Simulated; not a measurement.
# In2GeO3: from a guess to a relaxed structure

Where does this trial cell of In2GeO3 go when cell and atoms are let free?

Program: an electronic-structure code. Level of theory: DFT PBE, scalar-relativistic, plane waves, PAW. These are calculated values, not measurements.

## (1) The starting structure

Symmetry: P6/mmm, No. 191, hexagonal system. The conventional cell has a = 5.703 Å, b = 5.703 Å, c = 3.347 Å, α = 90.00°, β = 90.00°, γ = 120.00°. In (site symmetry -6m2) is surrounded by 6 O at 2.35 Å. Ge (site symmetry 6/mmm) has 6 In at 3.29 Å and 12 O at 3.31 Å and 2 Ge at 3.35 Å as nearest neighbours. Around O (site symmetry mmm) lie 4 In at 2.35 Å and 4 Ge at 3.31 Å.

Coordinates:

```cif
data_structure
_symmetry_space_group_name_H-M 'P 1'
_symmetry_Int_Tables_number 1
_cell_length_a 5.7025
_cell_length_b 5.7025
_cell_length_c 3.3469
_cell_angle_alpha 90.000
_cell_angle_beta 90.000
_cell_angle_gamma 120.000
_cell_volume 94.26
loop_
_atom_site_label
_atom_site_type_symbol
_atom_site_fract_x
_atom_site_fract_y
_atom_site_fract_z
_atom_site_occupancy
In1 In 0.66667 0.33333 0.50000 1
In2 In 0.33333 0.66667 0.50000 1
Ge1 Ge 0.00000 0.00000 0.50000 1
O1 O 0.00000 0.50000 0.00000 1
O2 O 0.50000 0.50000 0.00000 1
O3 O 0.50000 0.00000 0.00000 1
```

Recipe of the guess: species swapped into a database cell of HoB2Rh3 (P6/mmm, No. 191), with Ge on the Ho sites, In on the B sites and O on the Rh sites. Lengths come from tabulated atomic sizes and are only a guess.

## (2) Probe: one point on a coarse mesh

File input.yaml:

```yaml
crystal:
  lattice:
    - [5.70250495, 0.0, 0.0]
    - [-2.85125248, 4.93851415, 0.0]
    - [0.0, 0.0, 3.34690256]
  atoms:
    - { symbol: In, position: [0.66666667, 0.33333333, 0.5] }
    - { symbol: In, position: [0.33333333, 0.66666667, 0.5] }
    - { symbol: Ge, position: [0.0, 0.0, 0.5] }
    - { symbol: O, position: [0.0, 0.5, 0.0] }
    - { symbol: O, position: [0.5, 0.5, 0.0] }
    - { symbol: O, position: [0.5, 0.0, 0.0] }
basis:
  ecutwfc: 420
kpoints:
  mp_grid: { grid: [6, 6, 6] }
hamiltonian:
  xc: pbe
scf:
  occupations: { method: gaussian, width: 0.1 }
  lower_state_search: "off"
output:
  forces: true
  stress: true
  eigenvalues: true
```

The run is started by

```console
$ dft run input.yaml --threads 1 --pin off --max-ram 2560MiB --backend cpu --events-out ev --progress --plain --runs-dir out
```

The program printed (excerpt; [...] marks lines left out):

```text
Warning: RAYON_NUM_THREADS=1 ignored (pool sized by the plan → 1); use --threads N
[...]
Pseudopotentials: kind: paw
Pseudopotential: In, paw, valence charge 13, recommended cutoff 420 eV (normal), In.paw
Pseudopotential: Ge, paw, valence charge 14, recommended cutoff 420 eV (normal), Ge.paw
Pseudopotential: O, paw, valence charge 6, recommended cutoff 420 eV (normal), O.paw
Functional definition: PBE
[...]
Crystal: 6 atoms, lattice volume = 94.255 Å³
Basis set: ecut = 420 eV, 1847 PW (Γ), exchange–correlation on 80×80×48 points (8 copies of the dense FFT grid, shifted against one another)
Bands: 35, of which v1, the nominal top of the filled ones, is band 29 counted from 1 (28 counted from 0)
Symmetry: 24 space group operations
[...]
SCF converged after 7 iterations
Free energy (F): -17188.496352 eV
[...]
E sigma→0 (E₀):  -17188.492799 eV
Entropy (-TS):   -0.007107 eV (-1.184 meV/atom)
Fermi energy:    9.172339 eV
[...]
--- Forces (eV/Å), atoms counted from 1 ---
  atom   1  In     0.00000000    -0.00000000     0.00000000
  atom   2  In    -0.00000000     0.00000000     0.00000000
  atom   3  Ge    -0.00000000     0.00000000     0.00000000
  atom   4  O     -0.00000000     0.00000000     0.00000000
  atom   5  O      0.00000000     0.00000000     0.00000000
  atom   6  O      0.00000000    -0.00000000     0.00000000
[...]
--- Stress (GPa, compression-positive) ---
        2.967637      -0.000000       0.000000
       -0.000000       2.967637       0.000000
        0.000000       0.000000     -26.881225
  P = ⅓ Tr σ = -6.9820 GPa (-69.820 kbar)
--- Band table (eV; the first three rows and the last of 28) ---
[...]
```

It took 4.8 s on 1 thread of Arm Neoverse V2, shared host; peak memory 0.38 GiB.

The probe gives pressure -7.0 GPa, largest force 0.00 eV/Å, gap on this mesh none (metal). A cheap, loose relaxation comes first.

(Part 1 of 3 ends here.)
